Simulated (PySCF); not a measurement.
# SbC: changing the method, part 4 of 4

PySCF 2.14.0; each run moves one setting of the base script, with the edits that it forces. The steps go on from the part before.

### Step 6. NEVPT2 (ROHF)

Edit 4 changes step after the SCF: mp2 → nevpt2; SCF type: UHF → ROHF; active space: none → 7 electrons in 6 orbitals.

Input file input.py:

```python
from pyscf import gto, scf, mcscf, mrpt

mol = gto.M(
    atom='Sb 0 0 0; C 0 0 2.075',
    basis='ano-rcc-vdzp',
    charge=0,
    spin=1,
    verbose=4,
)
mf = scf.ROHF(mol)
mf = mf.sfx2c1e()
mf.kernel()
mc = mcscf.CASSCF(mf, 6, 7)
mc.kernel()
mc.analyze()
mrpt.NEVPT(mc).kernel()
mf.dip_moment()
print('orbital energies (hartree):', mf.mo_energy[..., max(0, mol.nelec[1]-3):mol.nelec[0]+3].round(4))
```

The run is started by

```
$ OMP_NUM_THREADS=1 python input.py
```

The program printed:

```text
[lines on the frontier levels of each cycle are left out]
[... 40 set-up lines left out, the same as in an earlier log ...]
init E= -6515.36750176046
cycle= 1 E= -6515.5040640036  delta_E= -0.137  |g|= 0.391  |ddm|= 1.53
cycle= 2 E= -6515.3075147993  delta_E= 0.197  |g|= 0.885  |ddm|= 1.16
cycle= 3 E= -6515.58515967806  delta_E= -0.278  |g|= 0.0719  |ddm|= 0.67
cycle= 4 E= -6515.58982035142  delta_E= -0.00466  |g|= 0.0281  |ddm|= 0.11
cycle= 5 E= -6515.59205004176  delta_E= -0.00223  |g|= 0.0147  |ddm|= 0.119
cycle= 6 E= -6515.59262975237  delta_E= -0.00058  |g|= 0.00408  |ddm|= 0.0683
cycle= 7 E= -6515.5926647452  delta_E= -3.5e-05  |g|= 0.00142  |ddm|= 0.0108
cycle= 8 E= -6515.59267074333  delta_E= -6e-06  |g|= 0.00077  |ddm|= 0.00806
cycle= 9 E= -6515.59267133815  delta_E= -5.95e-07  |g|= 0.000344  |ddm|= 0.00163
cycle= 10 E= -6515.59267151025  delta_E= -1.72e-07  |g|= 0.000112  |ddm|= 0.00127
cycle= 11 E= -6515.59267152983  delta_E= -1.96e-08  |g|= 2.48e-05  |ddm|= 0.000486
cycle= 12 E= -6515.59267153045  delta_E= -6.12e-10  |g|= 5.17e-06  |ddm|= 9.8e-05
Extra cycle  E= -6515.59267153045  delta_E= -7.28e-12  |g|= 6.13e-06  |ddm|= 1.32e-05
converged SCF energy = -6515.59267153045

******** <class 'pyscf.mcscf.mc1step.CASSCF'> ********
CAS (4e+3e, 6o), ncore = 25, nvir = 26
max_cycle_macro = 50
max_cycle_micro = 4
conv_tol = 1e-07
conv_tol_grad = None
orbital rotation max_stepsize = 0.02
orbital rotation threshold for CI restart = 0.01
augmented hessian ah_max_cycle = 30
augmented hessian ah_conv_tol = 1e-12
augmented hessian ah_linear dependence = 1e-14
augmented hessian ah_level shift = 1e-08
augmented hessian ah_start_tol = 2.5
augmented hessian ah_start_cycle = 3
augmented hessian ah_grad_trust_region = 3
kf_trust_region = 3
kf_interval = 4
ci_response_space = 4
ci_grad_trust_region = 3
with_dep4 0
natorb = False
canonicalization = True
sorting_mo_energy = False
ao2mo_level = 2
internal_rotation = False
******** <class 'pyscf.fci.direct_spin1.FCISolver'> ********
max. cycles = 50
conv_tol = 1e-08
davidson only = False
linear dependence = 1e-12
level shift = 0.001
max iter space = 12
nroots = 1
pspace_size = 400
spin = None
CASCI E = -6515.69127731830  S^2 = 0.7500000
Set conv_tol_grad to 0.000316228
macro iter   1 ( 21 JK    4 micro), CASSCF E = -6515.71017660656  dE = -1.88992883e-02  S^2 = 0.7500002
               |grad[o]|=0.0856  |grad[c]|=0.0255  |ddm|=0.049  |maxRot[o]|=0.314
macro iter   2 ( 18 JK    4 micro), CASSCF E = -6515.71318702658  dE = -3.01042002e-03  S^2 = 0.7500002
               |grad[o]|=0.0403  |grad[c]|=0.00861  |ddm|=0.0363  |maxRot[o]|=0.178
macro iter   3 ( 11 JK    4 micro), CASSCF E = -6515.71358000562  dE = -3.92979036e-04  S^2 = 0.7500001
               |grad[o]|=0.0211  |grad[c]|=0.00131  |ddm|=0.0143  |maxRot[o]|=0.0229
macro iter   4 ( 10 JK    3 micro), CASSCF E = -6515.71358589809  dE = -5.89247611e-06  S^2 = 0.7500000
               |grad[o]|=0.000835  |grad[c]|=8.58e-05  |ddm|=0.000809  |maxRot[o]|=0.0146
macro iter   5 (  4 JK    1 micro), CASSCF E = -6515.71358602621  dE = -1.28119609e-07  S^2 = 0.7500000
               |grad[o]|=0.000109  |grad[c]|=0.00012  |ddm|=0.000134  |maxRot[o]|=0.00214
macro iter   6 (  3 JK    1 micro), CASSCF E = -6515.71358603344  dE = -7.23139237e-09  S^2 = 0.7500000
               |grad[o]|=3.97e-05  |grad[c]|=3.89e-05  |ddm|=6.09e-05  |maxRot[o]|=0.000358
1-step CASSCF converged in   6 macro ( 67 JK  17 micro) steps
CASSCF canonicalization
Density matrix diagonal elements [1.96678092 1.75093307 1.75093307 1.02118424 0.25508434 0.25508434]
CASSCF energy = -6515.71358603344
CASCI E = -6515.71358603344  E(CI) = -9.67102132167474  S^2 = 0.7500000
Natural occ [1.97091663 1.75168487 1.75168487 1.01704853 0.25433255 0.25433255]
Natural orbital (expansion on meta-Lowdin AOs) in CAS space
               #1        #2        #3        #4        #5
0 Sb 1s         -0.00000   0.00000   0.00000   0.00000   0.00000
0 Sb 2s          0.00001  -0.00000  -0.00000  -0.00000  -0.00000
0 Sb 3s         -0.00007   0.00000  -0.00000  -0.00000   0.00000
0 Sb 4s          0.00033  -0.00000   0.00000   0.00008  -0.00000
0 Sb 5s          0.47502   0.00000  -0.00000   0.07219   0.00000
0 Sb 6s          0.01450   0.00000   0.00000   0.03091  -0.00000
0 Sb 2px        -0.00000   0.00000  -0.00000   0.00000   0.00000
0 Sb 2py        -0.00000  -0.00000  -0.00000   0.00000   0.00000
0 Sb 2pz        -0.00000  -0.00000   0.00000  -0.00000  -0.00000
0 Sb 3px        -0.00000  -0.00000   0.00001  -0.00000  -0.00000
0 Sb 3py         0.00000   0.00001   0.00000   0.00000  -0.00000
0 Sb 3pz        -0.00001   0.00000   0.00000  -0.00001  -0.00000
0 Sb 4px         0.00000   0.00015  -0.00060   0.00000  -0.00002
0 Sb 4py         0.00000  -0.00060  -0.00015   0.00000  -0.00000
0 Sb 4pz         0.00415   0.00000  -0.00000   0.00081   0.00000
0 Sb 5px         0.00000  -0.18490   0.72621  -0.00000  -0.64148
0 Sb 5py         0.00000   0.72621   0.18490  -0.00000  -0.16097
0 Sb 5pz        -0.53362   0.00000  -0.00000  -0.38375  -0.00000
0 Sb 6px        -0.00000   0.00270  -0.01059   0.00000   0.01816
0 Sb 6py        -0.00000  -0.01059  -0.00270   0.00000   0.00456
0 Sb 6pz         0.04713   0.00000   0.00000   0.05393  -0.00000
0 Sb 3dxy        0.00000  -0.00000   0.00000  -0.00000  -0.00000
0 Sb 3dyz        0.00000   0.00001   0.00000  -0.00000   0.00000
0 Sb 3dz^2      -0.00002   0.00000   0.00000   0.00001  -0.00000
0 Sb 3dxz       -0.00000  -0.00000   0.00001  -0.00000   0.00001
0 Sb 3dx2-y2    -0.00000  -0.00000  -0.00000   0.00000   0.00000
0 Sb 4dxy       -0.00000  -0.00000  -0.00000  -0.00000  -0.00000
0 Sb 4dyz        0.00000  -0.00303  -0.00077   0.00000  -0.00126
0 Sb 4dz^2       0.01653  -0.00000  -0.00000   0.00354   0.00000
0 Sb 4dxz        0.00000   0.00077  -0.00303  -0.00000  -0.00502
0 Sb 4dx2-y2     0.00000  -0.00000   0.00000   0.00000  -0.00000
0 Sb 5dxy        0.00000  -0.00000   0.00000   0.00000   0.00000
0 Sb 5dyz        0.00000   0.03524   0.00897  -0.00000   0.00598
0 Sb 5dz^2      -0.03872  -0.00000  -0.00000  -0.03268   0.00000
0 Sb 5dxz        0.00000  -0.00897   0.03524  -0.00000   0.02382
0 Sb 5dx2-y2    -0.00000   0.00000  -0.00000  -0.00000   0.00000
0 Sb 4f-3       -0.00000  -0.00000   0.00000   0.00000  -0.00000
0 Sb 4f-2        0.00000  -0.00000  -0.00000   0.00000  -0.00000
0 Sb 4f-1       -0.00000   0.00725   0.00185  -0.00000   0.00194
0 Sb 4f+0       -0.00841  -0.00000  -0.00000  -0.00905   0.00000
0 Sb 4f+1        0.00000  -0.00185   0.00725  -0.00000   0.00773
0 Sb 4f+2        0.00000  -0.00000  -0.00000   0.00000   0.00000
0 Sb 4f+3       -0.00000   0.00000   0.00000   0.00000  -0.00000
1 C 1s          -0.00764   0.00000   0.00000   0.00182  -0.00000
[... 275 lines left out ...]
spop of 0 Sb 5s         0.00977
spop of 0 Sb 6s         0.00086
spop of 0 Sb 2px       -0.00000
spop of 0 Sb 2py       -0.00000
spop of 0 Sb 2pz        0.00000
spop of 0 Sb 3px        0.00000
spop of 0 Sb 3py        0.00000
spop of 0 Sb 3pz        0.00000
spop of 0 Sb 4px        0.00000
spop of 0 Sb 4py        0.00000
spop of 0 Sb 4pz        0.00000
spop of 0 Sb 5px       -0.17966
spop of 0 Sb 5py       -0.17966
spop of 0 Sb 5pz        0.14428
spop of 0 Sb 6px       -0.00007
spop of 0 Sb 6py       -0.00007
spop of 0 Sb 6pz        0.00271
spop of 0 Sb 3dxy       0.00000
spop of 0 Sb 3dyz       0.00000
spop of 0 Sb 3dz^2      0.00000
spop of 0 Sb 3dxz       0.00000
spop of 0 Sb 3dx2-y2    0.00000
spop of 0 Sb 4dxy      -0.00000
spop of 0 Sb 4dyz       0.00001
spop of 0 Sb 4dz^2      0.00002
spop of 0 Sb 4dxz       0.00001
spop of 0 Sb 4dx2-y2    0.00000
spop of 0 Sb 5dxy       0.00000
spop of 0 Sb 5dyz       0.00042
spop of 0 Sb 5dz^2      0.00103
spop of 0 Sb 5dxz       0.00042
spop of 0 Sb 5dx2-y2   -0.00000
spop of 0 Sb 4f-3      -0.00000
spop of 0 Sb 4f-2      -0.00000
spop of 0 Sb 4f-1       0.00003
spop of 0 Sb 4f+0       0.00008
spop of 0 Sb 4f+1       0.00003
spop of 0 Sb 4f+2       0.00000
spop of 0 Sb 4f+3      -0.00000
spop of 1 C 1s          0.00000
spop of 1 C 2s          0.15100
spop of 1 C 3s          0.00085
spop of 1 C 2px         0.23580
spop of 1 C 2py         0.23580
spop of 1 C 2pz         0.57433
spop of 1 C 3px         0.00053
spop of 1 C 3py         0.00053
spop of 1 C 3pz         0.00044
spop of 1 C 3dxy       -0.00000
spop of 1 C 3dyz       -0.00003
spop of 1 C 3dz^2       0.00056
spop of 1 C 3dxz       -0.00003
spop of 1 C 3dx2-y2     0.00000
Mulliken atomic spins:
spin of  0Sb =     -0.19978
spin of  1C =      1.19978

******** <class 'pyscf.mrpt.nevpt2.NEVPT'> ********
NEVPT2 (4e+3e, 6o), ncore = 25, nvir = 26
root = 0
Natural occ [1.97091663 1.75168487 1.75168487 1.01704853 0.25433255 0.25433255]
Natural orbital (expansion on meta-Lowdin AOs) in CAS space
               #1        #2        #3        #4        #5
0 Sb 1s         -0.00000   0.00000   0.00000   0.00000   0.00000
0 Sb 2s          0.00001  -0.00000  -0.00000  -0.00000  -0.00000
0 Sb 3s         -0.00007   0.00000  -0.00000  -0.00000   0.00000
0 Sb 4s          0.00033  -0.00000   0.00000   0.00008  -0.00000
0 Sb 5s          0.47502   0.00000  -0.00000   0.07219   0.00000
0 Sb 6s          0.01450   0.00000   0.00000   0.03091  -0.00000
0 Sb 2px        -0.00000   0.00000  -0.00000   0.00000   0.00000
0 Sb 2py        -0.00000  -0.00000  -0.00000   0.00000   0.00000
0 Sb 2pz        -0.00000  -0.00000   0.00000  -0.00000  -0.00000
0 Sb 3px        -0.00000  -0.00000   0.00001  -0.00000  -0.00000
0 Sb 3py         0.00000   0.00001   0.00000   0.00000  -0.00000
0 Sb 3pz        -0.00001   0.00000   0.00000  -0.00001  -0.00000
0 Sb 4px         0.00000   0.00015  -0.00060   0.00000  -0.00002
0 Sb 4py         0.00000  -0.00060  -0.00015   0.00000  -0.00000
0 Sb 4pz         0.00415   0.00000  -0.00000   0.00081   0.00000
0 Sb 5px         0.00000  -0.18490   0.72621  -0.00000  -0.64148
0 Sb 5py         0.00000   0.72621   0.18490  -0.00000  -0.16097
0 Sb 5pz        -0.53362   0.00000  -0.00000  -0.38375  -0.00000
0 Sb 6px        -0.00000   0.00270  -0.01059   0.00000   0.01816
0 Sb 6py        -0.00000  -0.01059  -0.00270   0.00000   0.00456
0 Sb 6pz         0.04713   0.00000   0.00000   0.05393  -0.00000
0 Sb 3dxy        0.00000  -0.00000   0.00000  -0.00000  -0.00000
0 Sb 3dyz        0.00000   0.00001   0.00000  -0.00000   0.00000
0 Sb 3dz^2      -0.00002   0.00000   0.00000   0.00001  -0.00000
0 Sb 3dxz       -0.00000  -0.00000   0.00001  -0.00000   0.00001
0 Sb 3dx2-y2    -0.00000  -0.00000  -0.00000   0.00000   0.00000
0 Sb 4dxy       -0.00000  -0.00000  -0.00000  -0.00000  -0.00000
0 Sb 4dyz        0.00000  -0.00303  -0.00077   0.00000  -0.00126
0 Sb 4dz^2       0.01653  -0.00000  -0.00000   0.00354   0.00000
0 Sb 4dxz        0.00000   0.00077  -0.00303  -0.00000  -0.00502
0 Sb 4dx2-y2     0.00000  -0.00000   0.00000   0.00000  -0.00000
0 Sb 5dxy        0.00000  -0.00000   0.00000   0.00000   0.00000
0 Sb 5dyz        0.00000   0.03524   0.00897  -0.00000   0.00598
0 Sb 5dz^2      -0.03872  -0.00000  -0.00000  -0.03268   0.00000
0 Sb 5dxz        0.00000  -0.00897   0.03524  -0.00000   0.02382
0 Sb 5dx2-y2    -0.00000   0.00000  -0.00000  -0.00000   0.00000
0 Sb 4f-3       -0.00000  -0.00000   0.00000   0.00000  -0.00000
0 Sb 4f-2        0.00000  -0.00000  -0.00000   0.00000  -0.00000
0 Sb 4f-1       -0.00000   0.00725   0.00185  -0.00000   0.00194
0 Sb 4f+0       -0.00841  -0.00000  -0.00000  -0.00905   0.00000
0 Sb 4f+1        0.00000  -0.00185   0.00725  -0.00000   0.00773
0 Sb 4f+2        0.00000  -0.00000  -0.00000   0.00000   0.00000
0 Sb 4f+3       -0.00000   0.00000   0.00000   0.00000  -0.00000
1 C 1s          -0.00764   0.00000   0.00000   0.00182  -0.00000
1 C 2s          -0.69305   0.00000   0.00000   0.43020   0.00000
1 C 3s          -0.00300   0.00000   0.00000   0.03138   0.00000
1 C 2px          0.00000  -0.16273   0.63913  -0.00000   0.72627
1 C 2py         -0.00000   0.63913   0.16273  -0.00000   0.18224
1 C 2pz          0.06682   0.00000   0.00000   0.80953   0.00000
1 C 3px         -0.00000  -0.00938   0.03685   0.00000   0.02829
1 C 3py         -0.00000   0.03685   0.00938   0.00000   0.00710
1 C 3pz          0.01051   0.00000   0.00000   0.02215   0.00000
1 C 3dxy         0.00000   0.00000   0.00000  -0.00000  -0.00000
1 C 3dyz        -0.00000  -0.02198  -0.00560   0.00000   0.00101
1 C 3dz^2       -0.01893   0.00000   0.00000  -0.02470   0.00000
1 C 3dxz        -0.00000   0.00560  -0.02198   0.00000   0.00403
1 C 3dx2-y2      0.00000   0.00000  -0.00000  -0.00000  -0.00000
               #6
0 Sb 1s         -0.00000
0 Sb 2s         -0.00000
0 Sb 3s          0.00000
0 Sb 4s          0.00000
0 Sb 5s         -0.00000
0 Sb 6s         -0.00000
0 Sb 2px         0.00000
0 Sb 2py        -0.00000
0 Sb 2pz        -0.00000
0 Sb 3px        -0.00000
0 Sb 3py         0.00000
0 Sb 3pz         0.00000
0 Sb 4px        -0.00000
0 Sb 4py         0.00002
0 Sb 4pz        -0.00000
0 Sb 5px        -0.16097
0 Sb 5py         0.64148
0 Sb 5pz         0.00000
0 Sb 6px         0.00456
0 Sb 6py        -0.01816
0 Sb 6pz         0.00000
0 Sb 3dxy       -0.00000
0 Sb 3dyz       -0.00001
0 Sb 3dz^2       0.00000
0 Sb 3dxz        0.00000
0 Sb 3dx2-y2    -0.00000
0 Sb 4dxy       -0.00000
0 Sb 4dyz        0.00502
0 Sb 4dz^2      -0.00000
0 Sb 4dxz       -0.00126
0 Sb 4dx2-y2     0.00000
0 Sb 5dxy       -0.00000
0 Sb 5dyz       -0.02382
0 Sb 5dz^2      -0.00000
0 Sb 5dxz        0.00598
0 Sb 5dx2-y2     0.00000
0 Sb 4f-3       -0.00000
0 Sb 4f-2       -0.00000
0 Sb 4f-1       -0.00773
0 Sb 4f+0       -0.00000
0 Sb 4f+1        0.00194
0 Sb 4f+2       -0.00000
0 Sb 4f+3        0.00000
1 C 1s           0.00000
1 C 2s          -0.00000
1 C 3s          -0.00000
1 C 2px          0.18224
1 C 2py         -0.72627
1 C 2pz         -0.00000
1 C 3px          0.00710
1 C 3py         -0.02829
1 C 3pz         -0.00000
1 C 3dxy         0.00000
1 C 3dyz        -0.00403
1 C 3dz^2       -0.00000
1 C 3dxz         0.00101
1 C 3dx2-y2     -0.00000
<CAS-nat-orb|mo-hf>  26     25      -0.43807762
<CAS-nat-orb|mo-hf>  26     26       0.89507450
<CAS-nat-orb|mo-hf>  27     27       0.90782755
<CAS-nat-orb|mo-hf>  27     28      -0.41706441
<CAS-nat-orb|mo-hf>  28     27       0.41706441
<CAS-nat-orb|mo-hf>  28     28       0.90782755
<CAS-nat-orb|mo-hf>  29     29       0.99394829
<CAS-nat-orb|mo-hf>  30     30       0.76504654
<CAS-nat-orb|mo-hf>  30     31       0.61515233
<CAS-nat-orb|mo-hf>  31     30      -0.61515233
<CAS-nat-orb|mo-hf>  31     31       0.76504654
Sr    (-1)',   E = -0.04334927133103
Si    (+1)',   E = -0.00089448304644
Sijrs (0)  ,   E = -0.34600861449006
Sijr  (+1) ,   E = -0.01523361898311
Srsi  (-1) ,   E = -0.06653719806604
Srs   (-2) ,   E = -0.03983710003148
Sij   (+2) ,   E = -0.00031518774666
Sir   (0)' ,   E = -0.03007422404678
Nevpt2 Energy = -0.542249697741606
Dipole moment(X, Y, Z, Debye): -0.00000, -0.00000, -1.94411
orbital energies (hartree): [-0.5688 -0.3154 -0.3154 -0.226   0.0183  0.0183  0.1285]
```

Run time: 11 s. Hardware: 1 thread of Arm Neoverse V2, shared host.

Outcome: E(SCF) = -6515.592672 Eh (+0.1290 eV from the base), 12 cycles, E(CAS) − E(SCF) = -0.12091 Eh, NEVPT2 = -0.54225 Eh, μ = 1.94 D (of the SCF density).

Natural occupations of the active orbitals: 1.97, 1.75, 1.75, 1.02, 0.25, 0.25. 4 lie more than 0.1 from a whole number, so several configurations matter.

### Step 7. Comparison

This closing draws on all 4 parts.

```
          run  E(SCF) (hartree)  from base (eV)  cycles  gap, α spin (eV)  SCF dipole (D)                                                                  after the SCF
         base      -6515.597411               0      16              9.03            2.00                                                     MP2 correlation -17.995 eV
hcth407 (UKS)      -6522.158056  not comparable      18              2.89            2.01                                                                            n/a
CASSCF (ROHF)      -6515.592672         +0.1290      12               n/a            1.94                                                   CASSCF correlation -3.194 eV
CASSCF (ROHF)      -6515.592672         +0.1290      12               n/a            1.94           CASSCF correlation 0.000 eV (this space leaves nothing to correlate)
NEVPT2 (ROHF)      -6515.592672         +0.1290      12               n/a            1.94  NEVPT2 correlation -18.046 eV (from the SCF energy, the CASSCF gain included)
```

Wall time on 1 thread of Arm Neoverse V2, shared host, start-up included: base 6.5 s; hcth407 (UKS) 11 s; CASSCF (ROHF) 9.1 s; CASSCF (ROHF) 6.7 s; NEVPT2 (ROHF) 11 s.

What this shows: Total energies of different functionals can't be compared with each other; differences within one functional can.
